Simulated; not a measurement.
# Rb: what a guessed cell relaxes into, part 2 of 3

Where does this trial cell of Rb go when cell and atoms are let free?

DFT PBE, scalar-relativistic, plane waves, PAW. The steps go on from the part before.

### Step 6. A loose first relaxation (after the kick)

Contents of input.yaml:

```yaml
crystal:
  lattice:
    - [4.7812148315, 0.0, 0.0]
    - [-0.2209368771, 8.836468539, 0.0]
    - [-1.2230272082, -0.1536945888, 8.9832038644]
  atoms:
    - { symbol: Rb, position: [0.8289971238, 0.6962183945, 0.4432545585] }
    - { symbol: Rb, position: [0.2378425921, 0.8028286734, 0.9565932482] }
    - { symbol: Rb, position: [0.1779214983, 0.1992548333, 0.5558612832] }
    - { symbol: Rb, position: [0.7552387858, 0.3016980988, 0.0442909101] }
basis:
  ecutwfc: 420
kpoints:
  mp_grid: { grid: [4, 2, 2] }
hamiltonian:
  xc: pbe
scf:
  occupations: { method: gaussian, width: 0.1 }
  lower_state_search: "off"
output:
  forces: true
  stress: true
  eigenvalues: true
relax:
  adjacent_minimum: "off"
  f_tol: 0.04
  max_steps: 70
  cell: { stress_tol: 0.4 }
```

Command:

```console
$ dft run input.yaml --threads 1 --pin off --max-ram 2560MiB --backend cpu --events-out ev --progress --plain --runs-dir out
```

Log:

```text
Warning: RAYON_NUM_THREADS=1 ignored (pool sized by the plan → 1); use --threads N
Engine: dft, x86_64-unknown-linux-gnu
Pseudopotentials: kind: paw
Pseudopotential: Rb, paw, valence charge 9, recommended cutoff 420 eV (normal), Rb.paw
Functional definition: PBE
  parameter kappa = 0.804
  parameter beta = 0.06672455060314922
  exchange = pbe_x(kappa = kappa, mu = beta*pi^2/3)
  correlation = pbe_c(beta = beta)
Crystal: 4 atoms, lattice volume = 379.532 Å³
Basis set: ecut = 420 eV, 7383 PW (Γ), exchange–correlation on 64×120×128 points (8 copies of the dense FFT grid, shifted against one another)
Bands: 22, of which v1, the nominal top of the filled ones, is band 18 counted from 1 (17 counted from 0)
Symmetry: 1 space group operations
Space group: P1 (ITA 1), of the structure as read, at distance tolerance 7.2e-5 Å
k-points: 12 of 16 (time reversal used)
Non-local potential: Rb, projectors of the file, l = 0: 3, l = 1: 2, l = 2: 2
PAW form: soft (Blöchl's): semilocal exchange-correlation on the pseudo side does not see the compensation charge
PAW one-centre angular grid: Rb, 110 points (default); XC on 64 Gauss nodes
Initial density: superposition of atomic densities (neutral atoms: chi_scale 0, normalization atom), corrected by the library's trained network
Initial wavefunctions: pseudopotential atomic-orbital guess
Functional: x = pbe(κ = 0.804, μ = 0.2195149727645171), c = pbe(β = 0.06672455060314922)
SCF iter   1: F=—  HF=-13069.348283 eV  |F-HF|=—  |Δ(HF+E_count)|=         —  Δρ=6.55e-4  dr2=1.07e-2  ethr=1.77e-3  ⟨swp⟩=7.4  Hψ=1235  notcnv=0
preconditioner: auto → Resta (q_TF=auto, 1.842 Å⁻¹)  ε∞=6.6  [insulator: Δε(μ)=0.221 eV  Ē_g=1.605 eV  σ=0.100 eV  W_gap=0.87  n_scr=40 (ndim 8)  ℏωp=3.8 eV  f_vac=0.000  D(μ)=1.11/eV (n_scr^D=4)  ε∞_Penn≈6.6]
SCF iter   2: F=—  HF=-13069.347059 eV  |F-HF|=—  |Δ(HF+E_count)|=   1.22e-3  Δρ=4.54e-4  dr2=5.72e-3  ethr=2.98e-5  ⟨swp⟩=2.0  Hψ=482  notcnv=0
SCF iter   3: F=—  HF=-13069.346003 eV  |F-HF|=—  |Δ(HF+E_count)|=   1.06e-3  Δρ=1.73e-4  dr2=4.18e-4  ethr=1.59e-5  ⟨swp⟩=1.8  Hψ=285  notcnv=0
SCF iter   4: F=—  HF=-13069.345960 eV  |F-HF|=—  |Δ(HF+E_count)|=   4.37e-5  Δρ=7.83e-5  dr2=1.53e-5  ethr=1.16e-6  ⟨swp⟩=2.3  Hψ=345  notcnv=0
SCF iter   5: F=—  HF=-13069.346066 eV  |F-HF|=—  |Δ(HF+E_count)|=   1.06e-4  Δρ=1.05e-5  dr2=9.30e-7  ethr=4.24e-8  ⟨swp⟩=2.9  Hψ=461  notcnv=0
SCF iter   6: F=—  HF=-13069.346066 eV  |F-HF|=—  |Δ(HF+E_count)|=   4.02e-7  Δρ=3.71e-6  dr2=1.02e-7  ethr=2.78e-10  ⟨swp⟩=8.2  Hψ=1328  notcnv=0
SCF iter   7: F=-13069.346066 eV  HF=-13069.346066 eV  |F-HF|=3.42e-9  |Δ(HF+E_count)|=   5.78e-8  Δρ=9.36e-7  dr2=5.64e-9  ethr=2.78e-10  ⟨swp⟩=4.4  Hψ=899  notcnv=0
SCF 1 converged in 7 iterations: F = -13069.346066 eV  dr2 = 5.64e-9
relax step   1: F+E_penalty+E_count = -13069.34606647 eV  Δ(F+E_penalty+E_count) = +0.000e0 eV  max|allowed force component| = 5.584e-2 eV/Å  Δτ_max = 0.0000 Å  P = -0.047 GPa  Ω = 379.532 Å³  (7 SCF iters, dr2 threshold 1.00e-7 eV, accepted)
Crystal: 4 atoms, lattice volume = 378.512 Å³
Basis set: ecut = 420 eV, 7369 PW (Γ), exchange–correlation on 64×120×128 points (8 copies of the dense FFT grid, shifted against one another)
Initial density: handed on by an earlier stage of this run
Initial wavefunctions: those handed on with the density
iter 1 solved again at ethr=1.53e-7 eV; its pass at ethr=3.10e-3 eV (dr2=5.50e-5 eV) is discarded
SCF iter   1: F=—  HF=-13069.360828 eV  |F-HF|=—  |Δ(HF+E_count)|=         —  Δρ=7.06e-5  dr2=5.26e-5  ethr=1.53e-7  ⟨swp⟩=3.8  Hψ=2015  notcnv=0
preconditioner: auto → Resta (q_TF=auto, 1.843 Å⁻¹)  ε∞=6.6  [insulator: Δε(μ)=0.213 eV  Ē_g=1.611 eV  σ=0.100 eV  W_gap=0.86  n_scr=40 (ndim 8)  ℏωp=3.8 eV  f_vac=0.000  D(μ)=0.97/eV (n_scr^D=0)  ε∞_Penn≈6.6]
SCF iter   2: F=—  HF=-13069.360836 eV  |F-HF|=—  |Δ(HF+E_count)|=   7.99e-6  Δρ=4.11e-5  dr2=2.13e-5  ethr=1.46e-7  ⟨swp⟩=2.0  Hψ=430  notcnv=0
SCF iter   3: F=—  HF=-13069.360845 eV  |F-HF|=—  |Δ(HF+E_count)|=   8.91e-6  Δρ=1.27e-5  dr2=1.90e-6  ethr=5.93e-8  ⟨swp⟩=2.1  Hψ=424  notcnv=0
SCF iter   4: F=-13069.360847 eV  HF=-13069.360847 eV  |F-HF|=2.90e-8  |Δ(HF+E_count)|=   1.13e-6  Δρ=2.13e-6  dr2=3.61e-8  ethr=5.41e-10  ⟨swp⟩=3.9  Hψ=1229  notcnv=0
SCF 2 converged in 4 iterations: F = -13069.360847 eV  dr2 = 3.61e-8
relax step   2: F+E_penalty+E_count = -13069.36084654 eV  Δ(F+E_penalty+E_count) = -1.478e-2 eV  max|allowed force component| = 5.622e-2 eV/Å  Δτ_max = 0.0327 Å  P = -0.048 GPa  Ω = 378.512 Å³  energy of the carried Pulay correction = +7.063e-7 eV  (4 SCF iters, dr2 threshold 1.95e-7 eV, accepted)
Crystal: 4 atoms, lattice volume = 371.374 Å³
Basis set: ecut = 420 eV, 7269 PW (Γ), exchange–correlation on 64×120×128 points (8 copies of the dense FFT grid, shifted against one another)
iter 1 solved again at ethr=5.87e-6 eV; its pass at ethr=3.10e-3 eV (dr2=2.11e-3 eV) is discarded
SCF iter   1: F=—  HF=-13069.428081 eV  |F-HF|=—  |Δ(HF+E_count)|=         —  Δρ=4.23e-4  dr2=2.09e-3  ethr=5.87e-6  ⟨swp⟩=3.0  Hψ=2012  notcnv=0
preconditioner: auto → Resta (q_TF=auto, 1.849 Å⁻¹)  ε∞=6.5  [insulator: Δε(μ)=0.143 eV  Ē_g=1.640 eV  σ=0.100 eV  W_gap=0.69  n_scr=38 (ndim 8)  ℏωp=3.9 eV  f_vac=0.000  D(μ)=1.58/eV (n_scr^D=4)  ε∞_Penn≈6.5]
SCF iter   2: F=—  HF=-13069.428097 eV  |F-HF|=—  |Δ(HF+E_count)|=   1.57e-5  Δρ=2.46e-4  dr2=8.54e-4  ethr=5.80e-6  ⟨swp⟩=2.0  Hψ=427  notcnv=0
SCF iter   3: F=—  HF=-13069.428310 eV  |F-HF|=—  |Δ(HF+E_count)|=   2.13e-4  Δρ=7.84e-5  dr2=7.84e-5  ethr=2.37e-6  ⟨swp⟩=2.4  Hψ=413  notcnv=0
SCF iter   4: F=—  HF=-13069.428426 eV  |F-HF|=—  |Δ(HF+E_count)|=   1.17e-4  Δρ=1.39e-5  dr2=1.58e-6  ethr=2.18e-7  ⟨swp⟩=2.8  Hψ=437  notcnv=0
SCF iter   5: F=-13069.428428 eV  HF=-13069.428428 eV  |F-HF|=9.70e-8  |Δ(HF+E_count)|=   1.37e-6  Δρ=3.75e-6  dr2=1.27e-7  ethr=5.49e-10  ⟨swp⟩=8.5  Hψ=1426  notcnv=0
SCF 3 converged in 5 iterations: F = -13069.428428 eV  dr2 = 1.27e-7
relax step   3: F+E_penalty+E_count = -13069.42842789 eV  Δ(F+E_penalty+E_count) = -6.758e-2 eV  max|allowed force component| = 3.722e-2 eV/Å  Δτ_max = 0.1985 Å  P = -0.034 GPa  Ω = 371.374 Å³  energy of the carried Pulay correction = +5.705e-6 eV  (5 SCF iters, dr2 threshold 1.98e-7 eV, accepted)
Crystal: 4 atoms, lattice volume = 363.287 Å³
Basis set: ecut = 420 eV, 7115 PW (Γ), exchange–correlation on 64×120×128 points (8 copies of the dense FFT grid, shifted against one another)
iter 1 solved again at ethr=5.08e-6 eV; its pass at ethr=3.10e-3 eV (dr2=1.83e-3 eV) is discarded
SCF iter   1: F=—  HF=-13069.461461 eV  |F-HF|=—  |Δ(HF+E_count)|=         —  Δρ=3.80e-4  dr2=1.76e-3  ethr=5.08e-6  ⟨swp⟩=2.9  Hψ=2036  notcnv=0
preconditioner: auto → Kerker (q_TF=auto, 1.856 Å⁻¹)  [metal: Δε(μ)=0.071 eV  Ē_g=1.666 eV  σ=0.100 eV  W_gap=0.38  n_scr=38 (ndim 8)  ℏωp=3.9 eV  f_vac=0.000  D(μ)=3.40/eV (n_scr^D=10)]
SCF iter   2: F=—  HF=-13069.461491 eV  |F-HF|=—  |Δ(HF+E_count)|=   2.96e-5  Δρ=2.43e-4  dr2=8.67e-4  ethr=4.88e-6  ⟨swp⟩=1.0  Hψ=264  notcnv=0
SCF iter   3: F=—  HF=-13069.461622 eV  |F-HF|=—  |Δ(HF+E_count)|=   1.31e-4  Δρ=8.49e-5  dr2=9.91e-5  ethr=2.41e-6  ⟨swp⟩=2.7  Hψ=426  notcnv=0
SCF iter   4: F=—  HF=-13069.461633 eV  |F-HF|=—  |Δ(HF+E_count)|=   1.05e-5  Δρ=1.94e-5  dr2=4.34e-6  ethr=2.75e-7  ⟨swp⟩=2.8  Hψ=429  notcnv=0
SCF iter   5: F=—  HF=-13069.461638 eV  |F-HF|=—  |Δ(HF+E_count)|=   5.29e-6  Δρ=7.44e-6  dr2=6.65e-7  ethr=1.21e-8  ⟨swp⟩=1.9  Hψ=290  notcnv=0
SCF iter   6: F=—  HF=-13069.461736 eV  |F-HF|=—  |Δ(HF+E_count)|=   9.82e-5  Δρ=2.02e-6  dr2=4.22e-8  ethr=1.85e-9  ⟨swp⟩=2.1  Hψ=307  notcnv=0
SCF iter   7: F=—  HF=-13069.461736 eV  |F-HF|=—  |Δ(HF+E_count)|=   2.20e-8  Δρ=6.74e-7  dr2=4.36e-9  ethr=1.17e-10  ⟨swp⟩=3.0  Hψ=449  notcnv=0
SCF iter   8: F=-13069.461736 eV  HF=-13069.461736 eV  |F-HF|=1.06e-10  |Δ(HF+E_count)|=   2.64e-9  Δρ=1.96e-7  dr2=3.81e-10  ethr=7.11e-12  ⟨swp⟩=5.3  Hψ=1002  notcnv=0
SCF 4 converged in 8 iterations: F = -13069.461736 eV  dr2 = 3.81e-10
relax step   4: F+E_penalty+E_count = -13069.46173628 eV  Δ(F+E_penalty+E_count) = -3.331e-2 eV  max|allowed force component| = 1.409e-2 eV/Å  Δτ_max = 0.1970 Å  P = +0.006 GPa  Ω = 363.287 Å³  energy of the carried Pulay correction = +1.148e-5 eV  (8 SCF iters, accepted)
Crystal: 4 atoms, lattice volume = 358.772 Å³
Basis set: ecut = 420 eV, 7019 PW (Γ), exchange–correlation on 64×120×128 points (8 copies of the dense FFT grid, shifted against one another)
iter 1 solved again at ethr=2.46e-6 eV; its pass at ethr=3.10e-3 eV (dr2=8.86e-4 eV) is discarded
SCF iter   1: F=—  HF=-13069.471039 eV  |F-HF|=—  |Δ(HF+E_count)|=         —  Δρ=2.46e-4  dr2=6.20e-4  ethr=2.46e-6  ⟨swp⟩=3.2  Hψ=2004  notcnv=0
preconditioner: auto → Kerker (q_TF=auto, 1.860 Å⁻¹)  [metal: Δε(μ)=0.017 eV  Ē_g=1.681 eV  σ=0.100 eV  W_gap=0.09  n_scr=38 (ndim 8)  ℏωp=3.9 eV  f_vac=0.000  D(μ)=4.62/eV (n_scr^D=22)]
SCF iter   2: F=—  HF=-13069.471080 eV  |F-HF|=—  |Δ(HF+E_count)|=   4.05e-5  Δρ=1.56e-4  dr2=2.97e-4  ethr=1.72e-6  ⟨swp⟩=1.0  Hψ=264  notcnv=0
SCF iter   3: F=—  HF=-13069.471158 eV  |F-HF|=—  |Δ(HF+E_count)|=   7.82e-5  Δρ=5.35e-5  dr2=3.10e-5  ethr=8.26e-7  ⟨swp⟩=2.3  Hψ=428  notcnv=0
SCF iter   4: F=—  HF=-13069.471170 eV  |F-HF|=—  |Δ(HF+E_count)|=   1.15e-5  Δρ=1.08e-5  dr2=1.17e-6  ethr=8.60e-8  ⟨swp⟩=2.7  Hψ=441  notcnv=0
SCF iter   5: F=—  HF=-13069.471268 eV  |F-HF|=—  |Δ(HF+E_count)|=   9.84e-5  Δρ=4.35e-6  dr2=2.38e-7  ethr=3.24e-9  ⟨swp⟩=1.9  Hψ=290  notcnv=0
SCF iter   6: F=—  HF=-13069.471268 eV  |F-HF|=—  |Δ(HF+E_count)|=   1.00e-7  Δρ=1.27e-6  dr2=1.56e-8  ethr=6.60e-10  ⟨swp⟩=2.0  Hψ=291  notcnv=0
SCF iter   7: F=-13069.471268 eV  HF=-13069.471268 eV  |F-HF|=6.53e-10  |Δ(HF+E_count)|=   8.04e-9  Δρ=3.91e-7  dr2=1.50e-9  ethr=7.11e-12  ⟨swp⟩=6.0  Hψ=1168  notcnv=0
SCF 5 converged in 7 iterations: F = -13069.471268 eV  dr2 = 1.50e-9
relax step   5: F+E_penalty+E_count = -13069.47126808 eV  Δ(F+E_penalty+E_count) = -9.532e-3 eV  max|allowed force component| = 1.748e-2 eV/Å  Δτ_max = 0.0960 Å  P = +0.037 GPa  Ω = 358.772 Å³  energy of the carried Pulay correction = +1.476e-5 eV  (7 SCF iters, accepted)
Crystal: 4 atoms, lattice volume = 354.208 Å³
Basis set: ecut = 420 eV, 6931 PW (Γ), exchange–correlation on 64×120×128 points (8 copies of the dense FFT grid, shifted against one another)
iter 1 solved again at ethr=3.57e-6 eV; its pass at ethr=3.10e-3 eV (dr2=1.29e-3 eV) is discarded
SCF iter   1: F=—  HF=-13069.481191 eV  |F-HF|=—  |Δ(HF+E_count)|=         —  Δρ=3.40e-4  dr2=1.14e-3  ethr=3.57e-6  ⟨swp⟩=3.2  Hψ=2140  notcnv=0
preconditioner: auto → Kerker (q_TF=auto, 1.864 Å⁻¹)  [metal: Δε(μ)=0.022 eV  Ē_g=1.714 eV  σ=0.100 eV  W_gap=0.12  n_scr=38 (ndim 8)  ℏωp=3.9 eV  f_vac=0.000  D(μ)=4.59/eV (n_scr^D=20)]
SCF iter   2: F=—  HF=-13069.481256 eV  |F-HF|=—  |Δ(HF+E_count)|=   6.42e-5  Δρ=2.18e-4  dr2=5.55e-4  ethr=3.18e-6  ⟨swp⟩=1.0  Hψ=264  notcnv=0
SCF iter   3: F=—  HF=-13069.481404 eV  |F-HF|=—  |Δ(HF+E_count)|=   1.48e-4  Δρ=7.31e-5  dr2=5.00e-5  ethr=1.54e-6  ⟨swp⟩=2.4  Hψ=422  notcnv=0
SCF iter   4: F=—  HF=-13069.481418 eV  |F-HF|=—  |Δ(HF+E_count)|=   1.42e-5  Δρ=1.60e-5  dr2=2.07e-6  ethr=1.39e-7  ⟨swp⟩=2.3  Hψ=361  notcnv=0
SCF iter   5: F=—  HF=-13069.481521 eV  |F-HF|=—  |Δ(HF+E_count)|=   1.03e-4  Δρ=6.17e-6  dr2=3.77e-7  ethr=5.76e-9  ⟨swp⟩=2.8  Hψ=434  notcnv=0
SCF iter   6: F=—  HF=-13069.481521 eV  |F-HF|=—  |Δ(HF+E_count)|=   2.00e-7  Δρ=1.67e-6  dr2=2.34e-8  ethr=1.05e-9  ⟨swp⟩=2.9  Hψ=457  notcnv=0
SCF iter   7: F=-13069.481521 eV  HF=-13069.481521 eV  |F-HF|=1.56e-9  |Δ(HF+E_count)|=   1.42e-8  Δρ=4.92e-7  dr2=2.01e-9  ethr=7.11e-12  ⟨swp⟩=4.2  Hψ=1120  notcnv=0
SCF 6 converged in 7 iterations: F = -13069.481521 eV  dr2 = 2.01e-9
relax step   6: F+E_penalty+E_count = -13069.48152121 eV  Δ(F+E_penalty+E_count) = -1.025e-2 eV  max|allowed force component| = 1.404e-2 eV/Å  Δτ_max = 0.1298 Å  P = +0.078 GPa  Ω = 354.208 Å³  energy of the carried Pulay correction = +1.812e-5 eV  (7 SCF iters, accepted)
Basis set: ecut = 420 eV, 6931 PW (Γ), exchange–correlation on 72×120×120 points (8 copies of the dense FFT grid, shifted against one another)
Initial wavefunctions: pseudopotential atomic-orbital guess (no wavefunctions were taken with the density)
iter 1 solved again at ethr=3.82e-7 eV; its pass at ethr=3.10e-3 eV (dr2=1.37e-4 eV) is discarded
SCF iter   1: F=—  HF=-13069.481581 eV  |F-HF|=—  |Δ(HF+E_count)|=         —  Δρ=2.00e-5  dr2=1.69e-7  ethr=3.82e-7  ⟨swp⟩=3.6  Hψ=2063  notcnv=0
eigensolver tolerance schedule: the retry pair's looser diagonalisation over-reported the residual by 810.58 of it (diagonalisation noise at 0.11 of the residual, at the tolerance the schedule requests for it); recorded, not acted on — ethr = c·dr2/N_el stays at c = 1.0e-1
preconditioner: auto → Kerker (q_TF=auto, 1.864 Å⁻¹)  [metal: Δε(μ)=0.022 eV  Ē_g=1.713 eV  σ=0.100 eV  W_gap=0.12  n_scr=38 (ndim 8)  ℏωp=3.9 eV  f_vac=0.000  D(μ)=4.60/eV (n_scr^D=20)]
SCF iter   2: F=—  HF=-13069.481554 eV  |F-HF|=—  |Δ(HF+E_count)|=   2.71e-5  Δρ=1.01e-5  dr2=3.87e-8  ethr=4.70e-10  ⟨swp⟩=3.8  Hψ=719  notcnv=0
SCF iter   3: F=-13069.481554 eV  HF=-13069.481554 eV  |F-HF|=6.22e-10  |Δ(HF+E_count)|=   2.40e-7  Δρ=8.58e-7  dr2=9.63e-10  ethr=7.11e-12  ⟨swp⟩=4.7  Hψ=1325  notcnv=0
SCF 7 converged in 3 iterations: F = -13069.481554 eV  dr2 = 9.63e-10
relax step   7: F+E_penalty+E_count = -13069.48155442 eV  Δ(F+E_penalty+E_count) = -3.321e-5 eV  max|allowed force component| = 1.404e-2 eV/Å  Δτ_max = 0.0000 Å  P = +0.078 GPa  Ω = 354.208 Å³  stress off target by 1.87e-1 GPa  SCF on the basis re-selected at this cell (its energy is not comparable with the rows above)  (3 SCF iters)
basis re-selected at this cell: Δ(F+E_penalty+E_count) = -3.321e-5 eV, ΔP = +0.000 GPa vs the last step (what re-selecting the basis moved, of the pressure what is left beyond the Pulay correction that the steps carried, after the strain that the cell walked since its last selection, with what the two solves' SCF thresholds leave and, on support functions, any second-order correction that the steps lacked; it is no measure of the basis error at this ecutwfc). The dense FFT grid was sized anew with the basis: this SCF ran on 36×60×60 points, the steps before it on 32×60×64, so part of this shift can come from that change (see relax.cell in the input reference). This SCF's stress stands 1.87e-1 GPa from its target on what of the cell is left free (relax.cell.stress_tol is 4.00e-1 GPa) and its largest allowed force component is 1.40e-2 eV/Å (relax.f_tol is 4.00e-2 eV/Å): within both
SCF converged after 3 iterations
Free energy (F): -13069.481554 eV
Harris-Foulkes:  -13069.481554 eV  (|F-HF|=6.22e-10)
Internal energy: -13069.458545 eV  (E = F + TS)
E sigma→0 (E₀):  -13069.470050 eV
Entropy (-TS):   -0.023010 eV (-5.752 meV/atom)
Fermi energy:    2.121503 eV
--- Per-component energies (eV) ---
  E_band       = -471.313362
  E_kinetic    = 763.119580
  E_local      = -2813.424181  (includes V_loc(G=0)·N_el)
  E_nonlocal   = 694.495006
  E_hartree    = 786.619496
  E_xc         = -517.162364
  E_vxc        = -540.821204  (∫ρ·V_xc dr)
  E_paw        = -10472.105709  (= ΣΔE_a)
  E_vpaw       = -147.920627  (= ΣTr[D̂ρ^β])
  E_aug_tail   = -0.000004  (compensation charges beyond the density's cutoff)
  E_ewald      = -1511.000370
  E_smearing   = -0.023010  (= −TS)
  E_closure    = -0.000000  (closes the sum)
  Σ components = -13069.481554   (vs F -13069.481554, Δ=0.00e0)
--- Forces (eV/Å), atoms counted from 1 ---
  atom   1  Rb     0.01403957     0.00046015    -0.00563935
  atom   2  Rb     0.00415863    -0.00282242     0.00028323
  atom   3  Rb    -0.01325730     0.00342120     0.00464577
  atom   4  Rb    -0.00494089    -0.00105890     0.00071035
  max |Σ_I F_I| component: 2.65e-8 eV/Å
--- Stress (GPa, compression-positive) ---
        0.184126       0.002011      -0.018091
        0.002011       0.002455      -0.004321
       -0.018091      -0.004321       0.048763
  P = ⅓ Tr σ = 0.0784 GPa (0.784 kbar)
--- Band table (eV; the first three rows and the last of 12) ---
  k-point 0: bands = ["-26.8287", "-26.8244", "-26.8239", "-26.8209", "-10.9782", "-10.9677", "-10.9514", "-10.9401", "-10.9264", "-10.8981", "-10.8954", "-10.8749", "-10.8718", "-10.8679", "-10.8658", "-10.8656", "0.0502", "2.1732", "2.2092", "2.6794", "2.7023", "3.2359"]
  k-point 1: bands = ["-26.8263", "-26.8263", "-26.8226", "-26.8226", "-10.9580", "-10.9574", "-10.9228", "-10.9220", "-10.9129", "-10.9123", "-10.9066", "-10.9065", "-10.8847", "-10.8847", "-10.8691", "-10.8688", "0.7324", "0.7336", "2.7952", "2.8025", "2.9466", "2.9547"]
  k-point 2: bands = ["-26.8266", "-26.8265", "-26.8224", "-26.8224", "-10.9666", "-10.9665", "-10.9210", "-10.9202", "-10.9130", "-10.9127", "-10.9019", "-10.9018", "-10.8833", "-10.8831", "-10.8677", "-10.8675", "0.7263", "0.7277", "2.7317", "2.7386", "3.0276", "3.0363"]
  k-point 11: bands = ["-26.8242", "-26.8240", "-26.8235", "-26.8233", "-10.9774", "-10.9766", "-10.9694", "-10.9684", "-10.9039", "-10.9030", "-10.9006", "-10.8992", "-10.8807", "-10.8806", "-10.8753", "-10.8751", "2.3262", "2.3447", "2.3972", "2.4073", "2.8755", "2.9028"]
--- Relaxed structure (6 steps of the walk, 6 accepted, 1 SCFs on fresh bases) ---
  F+E_penalty+E_count = -13069.48155442 eV   max|allowed force component| = 1.404e-2 eV/Å   (the final SCF, on the basis selected at the relaxed cell)
  cell:  # Å, volume = 354.2076 Å³
    - [5.238252791617865, 0.08421358702827203, 0.45137863502409736]
    - [-0.08641579922045045, 8.221090444394076, 0.07893468842218626]
    - [-0.49456940235626556, -0.06315084588456661, 8.180528435907569]
  atoms:
    - { symbol: Rb, position: [0.739711810375601, 0.7306605368671047, 0.46244191935481244] }
    - { symbol: Rb, position: [0.24366689142574366, 0.7696164393775863, 0.9615295524546772] }
    - { symbol: Rb, position: [0.2595292246431419, 0.23027429956786896, 0.537667367023258] }
    - { symbol: Rb, position: [0.7570920735555133, 0.2694487241874399, 0.03836116116725285] }
```

It took 49 s on 1 thread of Intel Xeon Platinum 8259CL at 2.50GHz (Skylake/Cascade Lake), shared host; peak memory 0.49 GiB.

The steps of the relaxation:

```
step  E - E(step 1) (eV/cell)  largest force component (eV/Å)  pressure (GPa)  volume (Å³)
   1                   0.0000                          0.0558           -0.05       379.53
   2                  -0.0148                          0.0562           -0.05       378.51
   3                  -0.0824                          0.0372           -0.03       371.37
   4                  -0.1157                          0.0141            0.01       363.29
   5                  -0.1252                          0.0175            0.04       358.77
   6                  -0.1355                          0.0140            0.08       354.21
   7                  -0.1355                          0.0140            0.08       354.21
```

Step 1 is the start. Step 7 repeats the geometry before it on a plane-wave basis chosen anew for that cell, so its energy need not be comparable with the rows above.

|  | before | after | change |
| --- | --- | --- | --- |
| a (Å) | 4.781 | 5.258 | +10.0 % |
| b (Å) | 8.839 | 8.222 | -7.0 % |
| c (Å) | 9.067 | 8.196 | -9.6 % |
| α (°) | 90.78 | 89.86 | -1.0 % |
| β (°) | 97.75 | 88.54 | -9.4 % |
| γ (°) | 91.43 | 89.64 | -2.0 % |
| volume (Å³/atom) | 94.88 | 88.55 | -6.7 % |
| shortest distance (Å) | 4.758 | 4.805 | +1.0 % |
| space group (0.01 Å) | P1 | P1 | same |

(Continued in part 3 of 3.)
